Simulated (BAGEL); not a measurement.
# AlSi2H5O (SMILES [SiH3][Al]1[O][SiH2]1), step by step

Wanted: the energy (HF/cc-pVDZ), then a single-point energy (NEVPT2(2,2)/cc-pVDZ), then the energy (CASPT2(2,2)/cc-pVDZ) of AlSi2H5O. 

The calculation is run with BAGEL 1.2.2.

### 1 The system as given

The species is AlSi2H5O (9 atoms), meant as a singlet with charge 0. As SMILES, `[SiH3][Al]1[O][SiH2]1`. The Si1–H7 distance was set to 2.826 Å, away from the relaxed value. At this shape a bond of the SMILES string is far longer than usual.

Bond lengths: Si1–Al2 2.450 Å, Al2–O3 1.745 Å, Al2–Si4 2.280 Å, O3–Si4 1.688 Å, Si1–H5 1.488 Å, Si1–H6 1.489 Å, Si4–H8 1.490 Å, Si4–H9 1.490 Å. Some angles: Si1–Al2–O3 129.7°, Si1–Al2–Si4 177.0°, O3–Al2–Si4 47.3°, Al2–O3–Si4 83.2°, Al2–Si4–O3 49.5°, Al2–Si1–H5 109.6°, Al2–Si1–H6 109.4°, Al2–Si4–H8 126.2°, Al2–Si4–H9 126.3°, O3–Si4–H8 114.2°.

### 2 The energy at HF/cc-pVDZ (density fitting with svp-jkfit) (run 1)

Input file input.json:

```json
{ "bagel" : [

{
  "title" : "molecule",
  "basis" : "cc-pvdz.json",
  "df_basis" : "svp-jkfit",
  "angstrom" : true,
  "geometry" : [
    { "atom" : "Si", "xyz" : [      -1.714347,       1.360974,      -0.600759 ] },
    { "atom" : "Al", "xyz" : [      -1.186347,      -0.505026,       0.896741 ] },
    { "atom" : "O", "xyz" : [       0.331253,      -1.321426,       1.168241 ] },
    { "atom" : "Si", "xyz" : [      -0.582847,      -2.233826,       2.254841 ] },
    { "atom" : "H", "xyz" : [      -2.825247,       0.970574,      -1.510959 ] },
    { "atom" : "H", "xyz" : [      -2.161547,       2.530274,       0.204641 ] },
    { "atom" : "H", "xyz" : [       0.526500,       2.112800,      -2.150200 ] },
    { "atom" : "H", "xyz" : [      -0.658147,      -3.683726,       1.920941 ] },
    { "atom" : "H", "xyz" : [      -0.132447,      -2.126126,       3.670841 ] }
  ]
},

{ "title" : "hf", "charge" : 0 },

{ "title" : "print", "file" : "orbitals.molden", "orbitals" : true }

]}
```

The basis set cc-pVDZ is read from a file made from the Basis Set Exchange's data (not shown).

The run is started by

```
$ BAGEL_NUM_THREADS=1 BAGEL input.json > input.out
```

Standard output:

```text
* using 1 threads per process

  ===============================================================
  ===============================================================

  *** Geometry ***

  { "atom" : "Si", "xyz" : [     -3.239646,      2.571868,     -1.135270 ] },
  { "atom" : "Al", "xyz" : [     -2.241871,     -0.954361,      1.694595 ] },
  { "atom" : "O", "xyz" : [      0.625977,     -2.497133,      2.207656 ] },
[... 5 lines of this table left out ...]
  { "atom" : "H", "xyz" : [     -0.250289,     -4.017796,      6.936884 ] },

  Number of auxiliary basis functions:      551

  Since a DF basis is specified, we compute 2- and 3-index integrals:
    o Being stored without compression. Storage requirement is 0.038 GB

  Number of basis functions:       93
  Number of electrons      :       54

    * METHOD: MOLECULE                             0.30

  *** RHF ***

  === Nuclear Repulsion ===
   231.6518811204

      * DIIS with orbital gradients will be used.

  === RHF iteration (cc-pvdz.json) ===
      0       -897.09568211          0.01582130           0.11
      1       -897.16979766          0.01793681           0.11
      2       -897.40762163          0.00201165           0.11
[... 10 lines of this table left out ...]
     13       -897.41366290          0.00000001           0.11
    * SCF iteration converged.

    * Permanent dipole moment:
           (    1.471078,     0.123567,    -0.618036) a.u.

    * METHOD: HF                                   1.74

    * METHOD: PRINT                                0.02

  ===============================================================
```

Wall time 2.2 s (1 thread of Arm Neoverse V2, shared host); peak memory 0.15 GiB.

### 3 The energy at NEVPT2(2,2)/cc-pVDZ (density fitting with svp-jkfit) (run 2)

Input file input.json:

```json
{ "bagel": [

{
  "title": "molecule",
  "basis": "cc-pvdz.json",
  "df_basis": "svp-jkfit",
  "angstrom": true,
  "geometry": [
    { "atom": "Si", "xyz": [   -1.714347,    1.360974,   -0.600759 ] },
    { "atom": "Al", "xyz": [   -1.186347,   -0.505026,    0.896741 ] },
    { "atom": "O", "xyz": [    0.331253,   -1.321426,    1.168241 ] },
    { "atom": "Si", "xyz": [   -0.582847,   -2.233826,    2.254841 ] },
    { "atom": "H", "xyz": [   -2.825247,    0.970574,   -1.510959 ] },
    { "atom": "H", "xyz": [   -2.161547,    2.530274,    0.204641 ] },
    { "atom": "H", "xyz": [    0.526500,    2.112800,   -2.150200 ] },
    { "atom": "H", "xyz": [   -0.658147,   -3.683726,    1.920941 ] },
    { "atom": "H", "xyz": [   -0.132447,   -2.126126,    3.670841 ] }
  ]
},
{
  "title": "hf"
},
{
  "title": "casscf",
  "nstate": 1,
  "nact": 2,
  "nclosed": 26,
  "active": [26, 28],
  "maxiter": 200,
  "natocc": true
},
{
  "title": "nevpt2",
  "nstate": 1,
  "nact": 2,
  "nclosed": 26,
  "active": [26, 28],
  "maxiter": 200,
  "natocc": true,
  "ncore": 16
},
{
  "title": "print",
  "file": "orbitals.molden",
  "orbitals": true
}

]}
```

The basis set cc-pVDZ is read from a file made from the Basis Set Exchange's data (not shown).

The run is started by

```
$ BAGEL_NUM_THREADS=1 BAGEL input.json > input.out
```

Standard output:

```text
* using 1 threads per process

  ===============================================================
  ===============================================================

  *** Geometry ***

  { "atom" : "Si", "xyz" : [     -3.239646,      2.571868,     -1.135270 ] },
  { "atom" : "Al", "xyz" : [     -2.241871,     -0.954361,      1.694595 ] },
  { "atom" : "O", "xyz" : [      0.625977,     -2.497133,      2.207656 ] },
[... 5 lines of this table left out ...]
  { "atom" : "H", "xyz" : [     -0.250289,     -4.017796,      6.936884 ] },

[... 23 lines left out ...]
    * SCF iteration converged.
[... 1 line left out ...]
    * Permanent dipole moment:
[... 27 lines left out ...]
    * Second-order optimization converged. *
[... 9 lines left out ...]
     * ci vector, state   0, <S^2> = 0.0000
[... 3 lines left out ...]
    * METHOD: CASSCF                               7.43

    * freezing 16 orbitals

  === DF-NEVPT2 calculation ===

    * 3-index integral transformation done
    * assembly done

      NEVPT2 correlation energy:   -0.4220917652      0.16

          (+0)     -0.3935659358
          (+0)'    -0.0047850309
          (+1)     -0.0056821219
          (+1)'    -0.0000000000
          (+2)     -0.0001800033
          (-1)     -0.0163502324
          (-1)'     0.0000000000
          (-2)     -0.0015284410

      NEVPT2 total energy:       -897.8957395244

    * METHOD: NEVPT2                               0.35

    * METHOD: PRINT                                0.02

  ===============================================================
```

Run time: 10 s. Hardware: 1 thread of Arm Neoverse V2, shared host; peak memory 0.15 GiB.

### 4 A single-point energy at CASPT2(2,2)/cc-pVDZ (density fitting with svp-jkfit) (run 3)

Input file caspt2.json:

```json
{ "bagel": [

{
  "title": "molecule",
  "basis": "cc-pvdz.json",
  "df_basis": "svp-jkfit",
  "angstrom": true,
  "geometry": [
    { "atom": "Si", "xyz": [   -1.714347,    1.360974,   -0.600759 ] },
    { "atom": "Al", "xyz": [   -1.186347,   -0.505026,    0.896741 ] },
    { "atom": "O", "xyz": [    0.331253,   -1.321426,    1.168241 ] },
    { "atom": "Si", "xyz": [   -0.582847,   -2.233826,    2.254841 ] },
    { "atom": "H", "xyz": [   -2.825247,    0.970574,   -1.510959 ] },
    { "atom": "H", "xyz": [   -2.161547,    2.530274,    0.204641 ] },
    { "atom": "H", "xyz": [    0.526500,    2.112800,   -2.150200 ] },
    { "atom": "H", "xyz": [   -0.658147,   -3.683726,    1.920941 ] },
    { "atom": "H", "xyz": [   -0.132447,   -2.126126,    3.670841 ] }
  ]
},
{ "title": "hf" },
{ "title": "casscf", "nstate": 1, "nact": 2, "nclosed": 26, "active": [26, 28], "maxiter": 200, "natocc": true },
{ "title": "print", "file": "orbitals.molden", "orbitals": true },
{ "title": "smith", "method": "caspt2", "ms": true, "xms": true, "sssr": true, "shift": 0.2, "shift_imag": true, "ncore": 16 }

]}
```

The basis set cc-pVDZ is read from a file made from the Basis Set Exchange's data (not shown).

The run is started by

```
$ BAGEL_NUM_THREADS=1 BAGEL caspt2.json > caspt2.out
```

Standard output:

```text
* using 1 threads per process

  ===============================================================
  ===============================================================

  *** Geometry ***

  { "atom" : "Si", "xyz" : [     -3.239646,      2.571868,     -1.135270 ] },
  { "atom" : "Al", "xyz" : [     -2.241871,     -0.954361,      1.694595 ] },
  { "atom" : "O", "xyz" : [      0.625977,     -2.497133,      2.207656 ] },
[... 5 lines of this table left out ...]
  { "atom" : "H", "xyz" : [     -0.250289,     -4.017796,      6.936884 ] },

[... 25 lines left out ...]
    * Permanent dipole moment:
[... 37 lines left out ...]
     * ci vector, state   0, <S^2> = 0.0000
[... 21 lines left out ...]
       #      aibj      arbs      arbi      airj      risj      airs      arst      rist         Etot      error   time
[... 8 lines left out ...]
      ------------------------------------------------------------------------------------------------------------------

    * CASPT2 energy : state  0     -897.8990000202
        w/o shift correction       -897.8951808193
        reference weight              0.8510717473

    * METHOD: SMITH                                0.58

  ===============================================================
```

Wall time 10 s (1 thread of Arm Neoverse V2, shared host); peak memory 0.18 GiB.

### 5 What came out

| quantity | value |
| --- | --- |
| run 1, HF/cc-pVDZ: total energy | -897.41366 Eh |
| run 1, HF/cc-pVDZ: dipole moment | 4.07 D |
| run 1, HF/cc-pVDZ: HOMO energy | -8.35 eV |
| run 1, HF/cc-pVDZ: LUMO energy | -0.68 eV |
| run 1, HF/cc-pVDZ: HOMO–LUMO gap | 7.67 eV |
| run 2, NEVPT2(2,2)/cc-pVDZ: total energy | -897.89574 Eh |
| run 3, CASPT2(2,2)/cc-pVDZ: total energy | -897.89900 Eh |
